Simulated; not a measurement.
# Rb2Te: the cost of one run

Method: DFT PBEsol, all-electron LAPW, scalar-relativistic unless said.

## Step 1: The starting structure

It takes space group Fm-3m (No. 225, cubic). Conventional cell: a = 8.426 Å, b = 8.426 Å, c = 8.426 Å, α = 90.00°, β = 90.00°, γ = 90.00°. Around Rb (site symmetry -43m) lie 4 Te at 3.65 Å. Te (site symmetry m-3m) is surrounded by 8 Rb at 3.65 Å.

As a file:

```
Rb Te
1.0
     4.21290    4.21290    0.00000
    -4.21290    4.21290    0.00000
     0.00000    4.21290    4.21290
Rb Te
2 1
Direct
  0.25000 0.75000 0.50000
  0.75000 0.25000 0.50000
  0.00000 0.00000 0.00000
```

Cartesian axes are those of the input's lattice vectors. The structure goes back to a database entry.

## Step 2: Reference run, fine mesh, LAPW

Input file input.yaml:

```yaml
crystal:
  lattice:
    - [4.21290177595, 4.21290177595, 0.0]
    - [-4.21290177595, 4.21290177595, 0.0]
    - [0.0, 4.21290177595, 4.21290177595]
  atoms:
    - { symbol: Rb, position: [0.25, 0.75, 0.5] }
    - { symbol: Rb, position: [0.75, 0.25, 0.5] }
    - { symbol: Te, position: [0.0, 0.0, 0.0] }
kpoints:
  mp_grid: { grid: [6, 6, 6] }
scf:
  occupations: { method: fixed }
hamiltonian:
  xc: pbesol
  pseudopotentials: { kind: all_electron, lapw: { basis_error: 0.001 } }
output:
  forces: true
  stress: true
  eigenvalues: true
  eigenstates:
    nscf_kmesh: { grid: [10, 10, 10] }
    de_dk: true
    e_range: [-9, 11.90374793214]
checkpoint:
  write: ck
  write_wavefunctions: false
```

Started as:

```bash
> dft run input.yaml --threads 1 --pin off --max-ram 3072MiB --backend cpu --events-out ev --progress --plain --runs-dir out
```

What time and memory should one allow on 1 thread of Intel Xeon Platinum 8488C (Sapphire Rapids), shared host?

About 14 s, with a peak of 0.35 GiB.
